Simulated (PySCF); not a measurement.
# C₅H₁₀GeO: runs on many settings

Aim: see how C₅H₁₀GeO (`COC1=C[CH2][GeH2][CH2]1`) answers to the choice of functional, basis, grid and SCF options, and what happens with inputs that are wrong on purpose.

Programs: PySCF 2.14.0, with density-fitted response routines of our own. Each step states its level of theory. These are calculated values for one molecule in the gas phase, unless marked as measured. Atoms count from 0, in the outputs and in this text.

1 further run of the same task is left out (it didn't finish).

## 1. The molecule as given

17 atoms, charge 0, multiplicity 1; geometry from: GFN2-xTB.

Bonds of the start (Å): C0–O1 1.40, O1–C2 1.37, C2–C3 1.33, C3–C4 1.50, C4–Ge5 1.98, Ge5–C6 1.98, C6–C2 1.51, C0–H7 1.09, C0–H8 1.10, C0–H9 1.10, C3–H10 1.08, C4–H11 1.09, C4–H12 1.09, Ge5–H13 1.51, Ge5–H14 1.51, C6–H15 1.09, C6–H16 1.09.

## 2. Shielding tensors: B97-D/cc-pVDZ

What the job is given:

```
{"job": {"kind": "nmr", "xc": "B97-D", "basis": "cc-pVDZ", "pop": true, "scf": {"conv": 1e-06}}, "charge": 0, "multiplicity": 1}
C      2.688788     0.344068     0.318881
O      1.630954    -0.279017     0.999533
C      0.365900    -0.210046     0.468073
C     -0.632316    -0.802917     1.118854
C     -2.033323    -0.760128     0.587351
Ge    -1.843793     0.285224    -1.080632
C      0.105459     0.519361    -0.822772
H      3.575633     0.157801     0.923566
H      2.843330    -0.080742    -0.678789
H      2.540527     1.425566     0.229215
H     -0.443742    -1.325204     2.043901
H     -2.410235    -1.770727     0.418290
H     -2.703430    -0.292113     1.311156
H     -2.187971    -0.443432    -2.352073
H     -2.593785     1.589757    -1.123867
H      0.694076     0.087292    -1.633484
H      0.396933     1.567288    -0.737114
```

Method: GIAO B97-D/cc-pVDZ NMR shielding, non-relativistic, gas phase.

On the command line:

```console
$ OMP_NUM_THREADS=1 python probes_run.py task.json out
```

This one command runs all jobs of the session in turn.

What it wrote:

```text
final grid: 134008 points
cycle   1  E = -2349.4075217770  dE =  2.022e-01  |g| = 7.440e-01  |ddm| = 8.103e+00
cycle   2  E = -2349.1396519946  dE =  2.679e-01  |g| = 1.291e+00  |ddm| = 3.444e+00
cycle   3  E = -2349.5364677105  dE = -3.968e-01  |g| = 1.453e-01  |ddm| = 2.181e+00
cycle   4  E = -2349.5401344427  dE = -3.667e-03  |g| = 7.164e-02  |ddm| = 2.886e-01
cycle   5  E = -2349.5412065242  dE = -1.072e-03  |g| = 2.218e-02  |ddm| = 1.328e-01
cycle   6  E = -2349.5412996085  dE = -9.308e-05  |g| = 1.379e-02  |ddm| = 5.232e-02
cycle   7  E = -2349.5413527700  dE = -5.316e-05  |g| = 2.322e-03  |ddm| = 2.279e-02
cycle   8  E = -2349.5413541026  dE = -1.333e-06  |g| = 6.182e-04  |ddm| = 4.536e-03
cycle   9  E = -2349.5413541989  dE = -9.628e-08  |g| = 1.095e-04  |ddm| = 1.160e-03
converged SCF energy = -2349.5413541989

GIAO shielding tensors (ppm)
atom      isotropic    diamagn.    paramagn.     s11        s22        s33       span
  0 C      140.413     243.617    -103.204    117.981    118.070    185.187     67.206
  1 O      228.956     391.830    -162.874    120.416    278.424    288.029    167.613
  2 C       43.021     255.335    -212.313    -30.198     77.906     81.356    111.554
  3 C       97.212     255.487    -158.275     28.108    116.242    147.285    119.177
  4 C      174.833     246.162     -71.329    158.596    169.934    195.970     37.374
  5 Ge    1613.776    2757.538   -1143.763   1506.603   1610.669   1724.054    217.451
  6 C      178.643     249.688     -71.045    165.535    177.716    192.679     27.144
  7 H       28.200      27.853       0.347     24.376     26.459     33.764      9.388
  8 H       27.968      30.409      -2.441     24.123     26.343     33.438      9.315
  9 H       27.967      30.416      -2.449     24.116     26.355     33.429      9.313
 10 H       27.048      32.418      -5.370     23.952     27.603     29.589      5.637
 11 H       29.697      28.699       0.998     24.846     27.337     36.908     12.062
 12 H       29.696      28.702       0.994     24.845     27.335     36.908     12.062
 13 H       27.470      30.253      -2.784     21.261     21.901     39.247     17.986
 14 H       27.469      30.252      -2.783     21.262     21.900     39.244     17.983
 15 H       29.814      32.392      -2.578     24.042     29.243     36.157     12.116
 16 H       29.812      32.389      -2.578     24.036     29.241     36.158     12.122
```

Run time: 33 s. Hardware: 1 thread of Intel Xeon Platinum 8488C, shared host; peak memory 0.66 GiB.

The references, computed at this level on geometries of the same kind, shield at (ppm): 1H TMS 31.86, 13C TMS 194.3, 17O H2O 339.5. Their shielding less the atom's gives the shift. The references are single molecules in the gas phase, so shifts against H2O, NH3, PH3, H3PO4 or CFCl3 are not on the usual liquid scales and can be off by tens of ppm. Atoms listed in one row are averaged.

| atoms | environment | σ (ppm) | δ (ppm) |
| --- | --- | --- | --- |
| C2 | alkene carbon bearing oxygen | 43.0 | 151.2 |
| C3 | β carbon of an enol-ether or enamine type C=C | 97.2 | 97.1 |
| C0 | methyl carbon bonded to O | 140.4 | 53.9 |
| C4 | allylic sp3 CH2 bonded to Ge | 174.8 | 19.4 |
| C6 | allylic sp3 CH2 bonded to Ge | 178.6 | 15.6 |
| H10 | hydrogen on a β carbon of an enol-ether or enamine type C=C | 27.05 | 4.82 |
| H13, H14 | hydrogen on a germanium bonded to 2 C, in a 5-membered ring | 27.47 | 4.39 |
| H7, H8, H9 | hydrogen on a methyl carbon bonded to O | 28.04 | 3.82 |
| H11, H12 | hydrogen on an allylic sp3 CH2 bonded to Ge | 29.70 | 2.17 |
| H15, H16 | hydrogen on an allylic sp3 CH2 bonded to Ge | 29.81 | 2.05 |
| O1 | ether oxygen | 229.0 | 110.6 |
| Ge5 | germanium bonded to 2 C, 2 H, in a 5-membered ring | 1614 | – |

Charges from the same density, by scheme (e):

| atoms | Mulliken | IAO | Hirshfeld | ESP fit |
| --- | --- | --- | --- | --- |
| C0 | 0.14 | -0.19 | -0.02 | -0.11 |
| O1 | -0.27 | -0.32 | -0.10 | -0.29 |
| C2 | 0.05 | 0.18 | 0.05 | 0.32 |
| C3 | -0.08 | -0.22 | -0.09 | -0.41 |
| C4 | -0.04 | -0.47 | -0.13 | 0.04 |
| Ge5 | 0.28 | 0.61 | 0.33 | 0.09 |
| C6 | -0.09 | -0.51 | -0.14 | -0.12 |

Mayer bond orders: C0–O1 1.05, O1–C2 1.11, C2–C3 1.80, C3–C4 1.10, C4–Ge5 0.98, Ge5–C6 0.96, C6–C2 1.07.

Ring of atoms C2, C3, C4, Ge5, C6: NICS(0) -3.7, NICS(1) -2.4, NICS(1)zz 0.1 ppm (means of both faces).

## 3. Indirect couplings: B97-2/6-31G*

Same as in step 2 but for these lines:

```diff
@@ -1,2 +1,2 @@
-{"job": {"kind": "nmr", "xc": "B97-D", "basis": "cc-pVDZ", "pop": true, "scf": {"conv": 1e-06}}, "charge": 0, "multiplicity": 1}
+{"job": {"kind": "j", "xc": "B97-2", "basis": "6-31G*", "scf": {"aux": "def2-universal-jkfit"}, "grid": 1}, "charge": 0, "multiplicity": 1}
 C      2.688788     0.344068     0.318881
```

Level: B97-2/6-31G* indirect spin-spin coupling, non-relativistic, gas phase.

What it wrote:

```text
final grid: 63216 points
cycle   1  E = -2348.8012175483  dE =  2.806e-01  |g| = 6.496e-01  |ddm| = 3.837e+00
cycle   2  E = -2348.7348044339  dE =  6.641e-02  |g| = 8.645e-01  |ddm| = 1.390e+00
cycle   3  E = -2348.8890167239  dE = -1.542e-01  |g| = 7.943e-02  |ddm| = 8.529e-01
cycle   4  E = -2348.8900646318  dE = -1.048e-03  |g| = 3.613e-02  |ddm| = 8.440e-02
cycle   5  E = -2348.8903534735  dE = -2.888e-04  |g| = 6.401e-03  |ddm| = 3.721e-02
cycle   6  E = -2348.8903632347  dE = -9.761e-06  |g| = 1.886e-03  |ddm| = 7.683e-03
cycle   7  E = -2348.8903641177  dE = -8.830e-07  |g| = 2.490e-04  |ddm| = 1.822e-03
cycle   8  E = -2348.8903641275  dE = -9.816e-09  |g| = 1.582e-04  |ddm| = 4.113e-04
cycle   9  E = -2348.8903641339  dE = -6.311e-09  |g| = 4.825e-05  |ddm| = 1.935e-04
cycle  10  E = -2348.8903641344  dE = -5.352e-10  |g| = 1.188e-05  |ddm| = 5.104e-05
converged SCF energy = -2348.8903641344

Indirect spin-spin couplings (Hz)
  i      j    bonds     total        FC       PSO       DSO        SD
  0 C    1 O    1      9.565    10.440    -0.748    -0.128         -
  0 C    2 C    2     -1.205    -1.023    -0.170    -0.011         -
  0 C    3 C    3      3.201     3.242     0.048    -0.089         -
  0 C    4 C    4      0.628     0.667     0.022    -0.060         -
  0 C    6 C    3      2.607     2.502     0.036     0.069         -
  0 C    7 H    1    144.502   143.553     0.145     0.803         -
  0 C    8 H    1    142.703   141.684     0.153     0.867         -
  0 C    9 H    1    142.699   141.680     0.153     0.867         -
  0 C   11 H    5     -0.168    -0.068     0.154    -0.255         -
  0 C   12 H    5     -0.170    -0.069     0.154    -0.255         -
  0 C   15 H    4      0.543     0.392    -0.120     0.271         -
  0 C   16 H    4      0.544     0.393    -0.119     0.270         -
  1 O    2 C    1     12.949    10.352     2.780    -0.184         -
  1 O    3 C    2    -12.369   -12.870     0.513    -0.012         -
  1 O    4 C    3     -2.430    -2.578     0.122     0.025         -
  1 O    6 C    2      1.466     1.163     0.321    -0.018         -
  1 O    7 H    2    -11.811   -11.189    -0.663     0.041         -
  1 O    8 H    2     -1.808    -1.372    -0.537     0.101         -
  1 O    9 H    2     -1.800    -1.363    -0.537     0.101         -
  1 O   10 H    3     -2.062    -2.192     0.234    -0.103         -
  1 O   11 H    4     -0.855    -0.912    -0.067     0.124         -
  1 O   12 H    4     -0.858    -0.915    -0.067     0.124         -
  1 O   15 H    3      0.185     0.228    -0.028    -0.014         -
  1 O   16 H    3      0.188     0.231    -0.028    -0.014         -
  2 C    3 C    1    107.773   114.675    -7.237     0.335         -
  2 C    4 C    2      7.496     7.502    -0.073     0.066         -
  2 C    6 C    1     53.263    54.124    -1.244     0.383         -
  2 C    7 H    3      9.089     9.346     0.234    -0.491         -
  2 C    8 H    3      0.691     0.741    -0.129     0.079         -
  2 C    9 H    3      0.718     0.767    -0.130     0.080         -
  2 C   10 H    2     -3.023    -1.619    -1.262    -0.143         -
  2 C   11 H    3      8.281     8.378     0.089    -0.186         -
  2 C   12 H    3      8.286     8.383     0.088    -0.185         -
  2 C   13 H    3      2.129     2.627     0.039    -0.537         -
  2 C   14 H    3      2.142     2.640     0.039    -0.538         -
  2 C   15 H    2     -7.958    -8.080    -0.153     0.275         -
  2 C   16 H    2     -7.964    -8.088    -0.152     0.276         -
  3 C    4 C    1     56.357    56.931    -0.890     0.316         -
  3 C    6 C    2      8.363     8.514    -0.198     0.048         -
  3 C    7 H    4     -0.422    -0.318     0.206    -0.310         -
  3 C    8 H    4      0.604     0.677     0.181    -0.253         -
  3 C    9 H    4      0.598     0.671     0.181    -0.253         -
  3 C   10 H    1    153.932   152.458     0.304     1.170         -
  3 C   11 H    2     -7.254    -7.359     0.003     0.102         -
  3 C   12 H    2     -7.272    -7.378     0.003     0.102         -
  3 C   13 H    3      0.579     1.119     0.078    -0.617         -
  3 C   14 H    3      0.589     1.129     0.078    -0.618         -
  3 C   15 H    3      7.190     7.304     0.141    -0.255         -
  3 C   16 H    3      7.203     7.316     0.141    -0.254         -
  4 C    6 C    2      2.877     3.001    -0.129     0.006         -
  4 C    7 H    5      0.363     0.435     0.170    -0.242         -
  4 C    8 H    5     -0.296    -0.228     0.125    -0.192         -
  4 C    9 H    5     -0.294    -0.227     0.125    -0.192         -
  4 C   10 H    2      3.670     3.578     0.159    -0.067         -
  4 C   11 H    1    141.882   139.699     0.941     1.241         -
  4 C   12 H    1    141.874   139.690     0.942     1.242         -
  4 C   13 H    2      3.905     4.545     0.074    -0.713         -
  4 C   14 H    2      3.894     4.534     0.073    -0.713         -
  4 C   15 H    3      0.121     0.359     0.109    -0.347         -
  4 C   16 H    3      0.103     0.340     0.109    -0.346         -
  6 C    8 H    4      0.575     0.317    -0.096     0.354         -
  6 C    9 H    4      0.578     0.319    -0.097     0.356         -
  6 C   10 H    3      5.609     5.746     0.248    -0.384         -
  6 C   11 H    3     -0.343    -0.116     0.119    -0.346         -
  6 C   12 H    3     -0.355    -0.129     0.119    -0.345         -
  6 C   13 H    2      4.460     5.059     0.010    -0.610         -
  6 C   14 H    2      4.464     5.062     0.010    -0.609         -
  6 C   15 H    1    142.272   139.928     0.970     1.373         -
  6 C   16 H    1    142.256   139.911     0.971     1.373         -
  7 H    8 H    2    -12.274   -11.126     1.187    -2.335         -
  7 H    9 H    2    -12.278   -11.130     1.187    -2.335         -
  7 H   10 H    5     -0.203     0.065     0.503    -0.771         -
  7 H   11 H    6     -0.369    -0.014     0.558    -0.913         -
  7 H   12 H    6     -0.368    -0.013     0.557    -0.912         -
  7 H   13 H    6     -0.649    -0.016     0.481    -1.114         -
  7 H   14 H    6     -0.648    -0.016     0.481    -1.113         -
  8 H    9 H    2     -8.773    -7.767     1.130    -2.136         -
  8 H   10 H    5     -0.800    -0.393     0.713    -1.120         -
  8 H   12 H    6      0.281     0.735     0.601    -1.055         -
  8 H   13 H    6     -0.351    -0.014     0.125    -0.462         -
  8 H   14 H    6     -0.764    -0.004     0.353    -1.114         -
  8 H   15 H    5      0.842    -0.355    -1.499     2.697         -
  9 H   10 H    5     -0.798    -0.391     0.714    -1.122         -
  9 H   11 H    6      0.277     0.731     0.601    -1.055         -
  9 H   13 H    6     -0.764    -0.004     0.353    -1.113         -
  9 H   14 H    6     -0.351    -0.014     0.124    -0.461         -
  9 H   16 H    5      0.844    -0.357    -1.503     2.703         -
 10 H   11 H    3      3.524     3.519     0.235    -0.229         -
 10 H   12 H    3      3.518     3.513     0.236    -0.231         -
 10 H   15 H    4     -2.847    -2.232     0.995    -1.610         -
 10 H   16 H    4     -2.856    -2.241     0.994    -1.609         -
 11 H   12 H    2    -16.714   -16.774     1.360    -1.300         -
 11 H   13 H    3      2.456     2.771    -0.121    -0.194         -
 11 H   14 H    3      0.804     3.262     0.738    -3.195         -
 11 H   15 H    4      0.688     1.392     0.464    -1.168         -
 11 H   16 H    4      2.062     3.238     0.956    -2.133         -
 12 H   13 H    3      0.821     3.282     0.738    -3.200         -
 12 H   14 H    3      2.460     2.774    -0.122    -0.192         -
 12 H   15 H    4      2.064     3.240     0.956    -2.132         -
 12 H   16 H    4      0.710     1.411     0.461    -1.161         -
 13 H   14 H    2      8.809    12.320     0.453    -3.964         -
 13 H   15 H    3      3.205     3.305    -0.251     0.152         -
 13 H   16 H    3      0.874     3.159     0.656    -2.942         -
 14 H   15 H    3      0.860     3.140     0.655    -2.935         -
 14 H   16 H    3      3.212     3.307    -0.253     0.157         -
 15 H   16 H    2    -16.636   -16.858     1.155    -0.932         -
```

It took 23 s on 1 thread of Intel Xeon Platinum 8488C, shared host; peak memory 0.81 GiB.

The basis is not made for couplings: without tight functions at the nuclei these values are rough.

Couplings of 1 Hz or more, nine at most for each number of bonds, with means over like pairs (isotopes 13C, 1H, 17O):

| pair | bonds | J (Hz) | Fermi contact (Hz) | dihedral (°) |
| --- | --- | --- | --- | --- |
| C3–H10 | 1 | 153.9 | 152.5 | – |
| C0–H7 | 1 | 143.3 | 142.3 | – |
| C6–H15 | 1 | 142.3 | 139.9 | – |
| C4–H11 | 1 | 141.9 | 139.7 | – |
| C2–C3 | 1 | 107.8 | 114.7 | – |
| C3–C4 | 1 | 56.4 | 56.9 | – |
| C2–C6 | 1 | 53.3 | 54.1 | – |
| O1–C2 | 1 | 12.9 | 10.4 | – |
| C0–O1 | 1 | 9.6 | 10.4 | – |
| H11–H12 | 2 | -16.7 | -16.8 | – |
| H15–H16 | 2 | -16.6 | -16.9 | – |
| O1–C3 | 2 | -12.4 | -12.9 | – |
| H7–H8 | 2 | -11.1 | -10.0 | – |
| H13–H14 | 2 | 8.8 | 12.3 | – |
| C3–C6 | 2 | 8.4 | 8.5 | – |
| C2–H15 | 2 | -8.0 | -8.1 | – |
| C2–C4 | 2 | 7.5 | 7.5 | – |
| C3–H11 | 2 | -7.3 | -7.4 | – |
| C2–H11 | 3 | 8.3 | 8.4 | 121 |
| C3–H15 | 3 | 7.2 | 7.3 | -121 |
| C6–H10 | 3 | 5.6 | 5.7 | -180 |
| H10–H11 | 3 | 3.5 | 3.5 | -59 |
| C2–H7 | 3 | 3.5 | 3.6 | – |
| H13–H15 | 3 | 3.2 | 3.3 | 0 |
| C0–C3 | 3 | 3.2 | 3.2 | -180 |
| C0–C6 | 3 | 2.6 | 2.5 | 0 |
| H11–H13 | 3 | 2.5 | 2.8 | -2 |
| H10–H15 | 4 | -2.9 | -2.2 | – |
| H11–H16 | 4 | 2.1 | 3.2 | – |

The spin-dipole term was not solved, so all couplings lack that part.

The response was solved for the nuclei of C, H alone, so couplings that need other nuclei can be missing.

Quadrupole couplings from the field gradients of the same density:

| atom | isotope | eQq/h (MHz) | η |
| --- | --- | --- | --- |
| Ge5 | 73Ge | -23.3 | 0.39 |
| O1 | 17O | -10.8 | 0.74 |

Shifts (B97-D/cc-pVDZ, unscaled) and these couplings together give the proton spectrum at 400 MHz below.

1H NMR δ 4.82 (quint, J = 3.2 Hz, 1H), 4.39 (m, 2H), 3.82 (s, 3H), 2.17 (m, 2H), 2.05 (m, 2H).

[end of part 1 of 2]
